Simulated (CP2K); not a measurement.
# InH5O (SMILES [OH2+][InH3-]) at CAM-B3LYP-D3(BJ)/TZVP-MOLOPT-PBE0-GTH (core potential, admm exchange PBEX, admm type typed, ngrids 4)

Aim: the energy change on altering one bond length of InH5O at CAM-B3LYP-D3(BJ)/TZVP-MOLOPT-PBE0-GTH (core potential, admm exchange PBEX, admm type typed, ngrids 4), from 2 runs. 

The results are computed with CP2K 2026.2.

1 further run of the same task is left out (set aside as unsound or not needed).

**1. The system as given**

InH5O: 7 atoms, total charge 0, spin state singlet. As SMILES, `[OH2+][InH3-]`. Geometry: a GFN2-xTB relaxation, a rough one for these elements and not checked as a minimum.

Bond lengths: O1–In2 2.413 Å, O1–H3 0.964 Å, O1–H4 0.964 Å, In2–H5 1.695 Å, In2–H6 1.708 Å, In2–H7 1.695 Å. Angles: O1–In2–H5 95.7°, O1–In2–H6 91.4°, O1–In2–H7 96.3°, In2–O1–H3 113.3°, In2–O1–H4 112.8°, H5–In2–H6 118.5°, H5–In2–H7 121.2°, H6–In2–H7 118.6°, H3–O1–H4 107.9°.

**2. A single-point energy at CAM-B3LYP-D3(BJ)/TZVP-MOLOPT-PBE0-GTH (core potential, admm exchange PBEX, admm type typed, ngrids 4)**

Input file qs.inp:

```
&GLOBAL
    PROJECT_NAME qs
    RUN_TYPE ENERGY
    PRINT_LEVEL MEDIUM
&END

&FORCE_EVAL
    METHOD QUICKSTEP
    &DFT
        BASIS_SET_FILE_NAME BASIS_MOLOPT_UZH
        BASIS_SET_FILE_NAME BASIS_ADMM_UZH
        POTENTIAL_FILE_NAME POTENTIAL_UZH
        &QS
            METHOD GPW
            EPS_DEFAULT 1.0E-10
        &END
        &MGRID
            CUTOFF 350
            REL_CUTOFF 50
            NGRIDS 4
        &END
        &POISSON
            PERIODIC NONE
            POISSON_SOLVER WAVELET
        &END
        &SCF
            SCF_GUESS ATOMIC
            EPS_SCF 1.0E-07
            MAX_SCF 100
            ADDED_MOS 10
            &DIAGONALIZATION
                ALGORITHM STANDARD
            &END
            &MIXING
                METHOD DIRECT_P_MIXING
                ALPHA 0.4
            &END
        &END
        &XC
            &XC_FUNCTIONAL
                &HYB_GGA_XC_CAM_B3LYP
                &END
            &END
            &HF
                FRACTION 1.0
                &SCREENING
                    EPS_SCHWARZ 1.0E-09
                &END
                &INTERACTION_POTENTIAL
                    POTENTIAL_TYPE MIX_CL
                    SCALE_COULOMB 0.19
                    SCALE_LONGRANGE 0.46
                    OMEGA 0.33
                &END
                &MEMORY
                    MAX_MEMORY 1050
                &END
            &END
            &VDW_POTENTIAL
                POTENTIAL_TYPE PAIR_POTENTIAL
                &PAIR_POTENTIAL
                    TYPE DFTD3(BJ)
                    PARAMETER_FILE_NAME dftd3.dat
                    REFERENCE_FUNCTIONAL CAMB3LYP
                    R_CUTOFF 15
                &END
            &END
        &END
        &AUXILIARY_DENSITY_MATRIX_METHOD
            METHOD BASIS_PROJECTION
            ADMM_PURIFICATION_METHOD NONE
            EXCH_CORRECTION_FUNC PBEX
        &END
        &PRINT
            &MOMENTS
                PERIODIC F
                REFERENCE COM
                MAX_MOMENT 1
            &END
            &MO ON
                ENERGIES T
                OCCUPATION_NUMBERS T
                NDIGITS 6
                &EACH
                    QS_SCF 0
                &END
                ADD_LAST NUMERIC
            &END
            &HIRSHFELD OFF
            &END
        &END
    &END
    &SUBSYS
        &CELL
            ABC 10 10 10
            PERIODIC NONE
        &END
        &COORD
            UNIT bohr
            O     -0.1836436    -2.5134869    -0.0642507
            In     0.4136610     2.0005397    -0.3138835
            H      0.4487722    -3.2391607     1.4831138
            H     -1.9285978    -3.0071590    -0.2427542
            H     -1.0128743     2.3512161    -3.1609449
            H     -1.3430095     2.4608958     2.3541641
            H      3.6056919     1.9471738    -0.0554446
        &END
        &TOPOLOGY
            &CENTER_COORDINATES
            &END
        &END
        &KIND O
            BASIS_SET ORB TZVP-MOLOPT-PBE0-GTH-q6
            BASIS_SET AUX_FIT admm-dzp-q6
            POTENTIAL GTH-PBE0-q6
        &END
        &KIND In
            BASIS_SET ORB TZVP-MOLOPT-PBE0-GTH-q13
            BASIS_SET AUX_FIT admm-dzp-q13
            POTENTIAL GTH-PBE0-q13
        &END
        &KIND H
            BASIS_SET ORB TZVP-MOLOPT-PBE0-GTH-q1
            BASIS_SET AUX_FIT admm-dzp-q1
            POTENTIAL GTH-PBE0-q1
        &END
    &END
&END
```

Started as:

```console
$ OMP_NUM_THREADS=1 cp2k.psmp qs.inp > qs.out
```

Output:

```text
CP2K| version string:                                       CP2K version 2026.2
[...]
 GLOBAL| Method name                                                        CP2K
[...]
 GLOBAL| Run type                                                         ENERGY
[...]
 DFT| Spin restricted Kohn-Sham (RKS) calculation                            RKS
 DFT| Multiplicity                                                             1
[...]
 DFT| Charge                                                                   0
[...]
 FUNCTIONAL| HYB_GGA_XC_CAM_B3LYP:
[...]
 QS| Method:                                                                 GPW
[...]
 QS| Density cutoff [a.u.]:                                                175.0
[...]
 QS| Relative density cutoff [a.u.]:                                        25.0
[...]
                             - Atoms:                                          7
[...]
                             - Spherical basis functions:                     81
[...]
 Number of electrons:                                                         24
[...]
     1 P_Mix/Diag. 0.40E+00    4.1     1.98025422       -72.9459526951 -7.29E+01
[...]
    18 DIIS/Diag.  0.77E-07    3.0     0.00000003       -75.9910619780  2.84E-14
  *** SCF run converged in    18 steps ***
[...]
  Overlap energy of the core charge distribution:               0.00000026312455
  Self energy of the core charge distribution:               -137.81173599392037
  Core Hamiltonian energy:                                     42.52153288693236
  Hartree energy:                                              32.03794417067621
  Exchange-correlation energy:                                 -9.05231715867969
  Hartree-Fock Exchange energy:                                -3.68386445192114
  Dispersion energy:                                           -0.00262169424596
  Total energy:                                               -75.99106197803404
[...]
                     Mulliken Population Analysis
 #  Atom  Element  Kind  Atomic population                           Net charge
       1     O        1          6.661193                             -0.661193
       2     In       2         12.801541                              0.198459
       3     H        3          0.647742                              0.352258
       4     H        3          0.647881                              0.352119
       5     H        3          1.074293                             -0.074293
       6     H        3          1.095090                             -0.095090
       7     H        3          1.072261                             -0.072261
 # Total charge                             24.000000                  0.000000
[...]
  Dipole moment [Debye]
    X= -0.1172674E+01 Y= -0.3110625E+01 Z=  0.1219216E+01  Total=      3.5408531
 ENERGY| Total FORCE_EVAL ( QS ) energy [hartree]            -75.991061978034040
[...]
```

Run time: 57 s. Hardware: 1 thread of Arm Neoverse V2, shared host; peak memory 0.88 GiB.

**3. The distorted shape, same level**

Input file run.inp:

```
&GLOBAL
  PROJECT_NAME run
  RUN_TYPE ENERGY
  PRINT_LEVEL MEDIUM
&END GLOBAL

&FORCE_EVAL
  METHOD QS
  &DFT
    BASIS_SET_FILE_NAME BASIS_MOLOPT_UZH
    BASIS_SET_FILE_NAME BASIS_ADMM_UZH
    POTENTIAL_FILE_NAME POTENTIAL_UZH
    CHARGE 0
    MULTIPLICITY 1
    &QS
      METHOD GPW
      EPS_DEFAULT 1.0E-10
    &END QS
    &MGRID
      CUTOFF 350
      REL_CUTOFF 50
      NGRIDS 4
    &END MGRID
    &POISSON
      PERIODIC NONE
      POISSON_SOLVER WAVELET
    &END POISSON
    &SCF
      SCF_GUESS ATOMIC
      EPS_SCF 1.0E-07
      MAX_SCF 100
      ADDED_MOS 10
      &DIAGONALIZATION
        ALGORITHM STANDARD
      &END DIAGONALIZATION
      &MIXING
        METHOD DIRECT_P_MIXING
        ALPHA 0.4
      &END MIXING
    &END SCF
    &XC
      &XC_FUNCTIONAL
        &HYB_GGA_XC_CAM_B3LYP
        &END HYB_GGA_XC_CAM_B3LYP
      &END XC_FUNCTIONAL
      &HF
        FRACTION 1.0
        &SCREENING
          EPS_SCHWARZ 1.0E-09
          SCREEN_ON_INITIAL_P F
        &END SCREENING
        &INTERACTION_POTENTIAL
          POTENTIAL_TYPE MIX_CL
          SCALE_COULOMB 0.19
          SCALE_LONGRANGE 0.46
          OMEGA 0.33
        &END INTERACTION_POTENTIAL
        &MEMORY
          MAX_MEMORY 1050
        &END MEMORY
      &END HF
      &VDW_POTENTIAL
        POTENTIAL_TYPE PAIR_POTENTIAL
        &PAIR_POTENTIAL
          TYPE DFTD3(BJ)
          PARAMETER_FILE_NAME dftd3.dat
          REFERENCE_FUNCTIONAL CAMB3LYP
          R_CUTOFF 15
        &END PAIR_POTENTIAL
      &END VDW_POTENTIAL
    &END XC
    &AUXILIARY_DENSITY_MATRIX_METHOD
      METHOD BASIS_PROJECTION
      ADMM_PURIFICATION_METHOD NONE
      EXCH_CORRECTION_FUNC PBEX
    &END AUXILIARY_DENSITY_MATRIX_METHOD
    &PRINT
      &MOMENTS
        PERIODIC F
        REFERENCE COM
        MAX_MOMENT 1
      &END MOMENTS
      &MO ON
        ENERGIES T
        OCCUPATION_NUMBERS T
        NDIGITS 6
        &EACH
          QS_SCF 0
        &END EACH
        ADD_LAST NUMERIC
      &END MO
      &HIRSHFELD OFF
      &END HIRSHFELD
    &END PRINT
  &END DFT
  &SUBSYS
    &CELL
      ABC [angstrom] 10.5 10.5 10.5
      PERIODIC NONE
    &END CELL
    &COORD
      UNIT bohr
      O     -0.3031064    -3.4163074    -0.0143241
      In     0.4136610     2.0005397    -0.3138835
      H      0.3293093    -4.1419811     1.5330403
      H     -2.0480606    -3.9099794    -0.1928277
      H     -1.0128743     2.3512161    -3.1609449
      H     -1.3430095     2.4608958     2.3541641
      H      3.6056919     1.9471738    -0.0554446
    &END COORD
    &TOPOLOGY
      &CENTER_COORDINATES
      &END CENTER_COORDINATES
    &END TOPOLOGY
    &KIND O
      BASIS_SET ORB TZVP-MOLOPT-PBE0-GTH-q6
      BASIS_SET AUX_FIT admm-dzp-q6
      POTENTIAL GTH-PBE0-q6
    &END KIND
    &KIND In
      BASIS_SET ORB TZVP-MOLOPT-PBE0-GTH-q13
      BASIS_SET AUX_FIT admm-dzp-q13
      POTENTIAL GTH-PBE0-q13
    &END KIND
    &KIND H
      BASIS_SET ORB TZVP-MOLOPT-PBE0-GTH-q1
      BASIS_SET AUX_FIT admm-dzp-q1
      POTENTIAL GTH-PBE0-q1
    &END KIND
  &END SUBSYS
&END FORCE_EVAL
```

Started as:

```console
$ OMP_NUM_THREADS=1 cp2k.psmp -i run.inp -o run.out
```

Output (excerpt; [...] marks lines left out):

```text
CP2K| version string:                                       CP2K version 2026.2
[...]
 GLOBAL| Method name                                                        CP2K
[...]
 GLOBAL| Run type                                                         ENERGY
[...]
 DFT| Spin restricted Kohn-Sham (RKS) calculation                            RKS
 DFT| Multiplicity                                                             1
[...]
 DFT| Charge                                                                   0
[...]
 FUNCTIONAL| HYB_GGA_XC_CAM_B3LYP:
[...]
 QS| Method:                                                                 GPW
[...]
 QS| Density cutoff [a.u.]:                                                175.0
[...]
 QS| Relative density cutoff [a.u.]:                                        25.0
[...]
                             - Atoms:                                          7
[...]
                             - Spherical basis functions:                     81
[...]
 Number of electrons:                                                         24
[...]
     1 P_Mix/Diag. 0.40E+00    4.1     1.85988234       -72.9970542608 -7.30E+01
[...]
    18 DIIS/Diag.  0.39E-07    3.0     0.00000003       -75.9898846555 -9.95E-14
  *** SCF run converged in    18 steps ***
[...]
  Overlap energy of the core charge distribution:               0.00000026312453
  Self energy of the core charge distribution:               -137.81173599392037
  Core Hamiltonian energy:                                     42.47568778526380
  Hartree energy:                                              32.07180074935552
  Exchange-correlation energy:                                 -9.04721168107897
  Hartree-Fock Exchange energy:                                -3.67598252905624
  Dispersion energy:                                           -0.00244324914095
  Total energy:                                               -75.98988465545268
[...]
                     Mulliken Population Analysis
 #  Atom  Element  Kind  Atomic population                           Net charge
       1     O        1          6.723956                             -0.723956
       2     In       2         12.785746                              0.214254
[...]
  Dipole moment [Debye]
    X= -0.1109891E+01 Y= -0.2477863E+01 Z=  0.1211214E+01  Total=      2.9729952
 ENERGY| Total FORCE_EVAL ( QS ) energy [hartree]            -75.989884655452684
[...]
```

It took 58 s on 1 thread of Arm Neoverse V2, shared host; peak memory 0.88 GiB.

**4. Summary of results**

At CAM-B3LYP-D3(BJ)/TZVP-MOLOPT-PBE0-GTH (core potential, admm exchange PBEX, admm type typed, ngrids 4):

| quantity | value |
| --- | --- |
| first shape: total energy | -75.99106 Eh |
| first shape: dipole moment | 3.54 D |
| first shape: HOMO energy | -8.79 eV |
| first shape: LUMO energy | 0.16 eV |
| first shape: HOMO–LUMO gap | 8.95 eV |
| first shape: dispersion energy | -6.88 kJ/mol |
| distorted shape: total energy | -75.98988 Eh |
| distorted shape: dipole moment | 2.97 D |
| distorted shape: HOMO energy | -8.94 eV |
| distorted shape: LUMO energy | -0.13 eV |
| distorted shape: HOMO–LUMO gap | 8.81 eV |
| distorted shape: dispersion energy | -6.41 kJ/mol |
| energy change with the O1–In2 bond stretched from 2.413 to 2.896 Å | 0.032 eV |

With the O1–In2 bond stretched from 2.413 to 2.896 Å the energy rises by 0.03 eV (3.1 kJ/mol). The first shape isn't relaxed at this level, so the change isn't measured from a minimum.
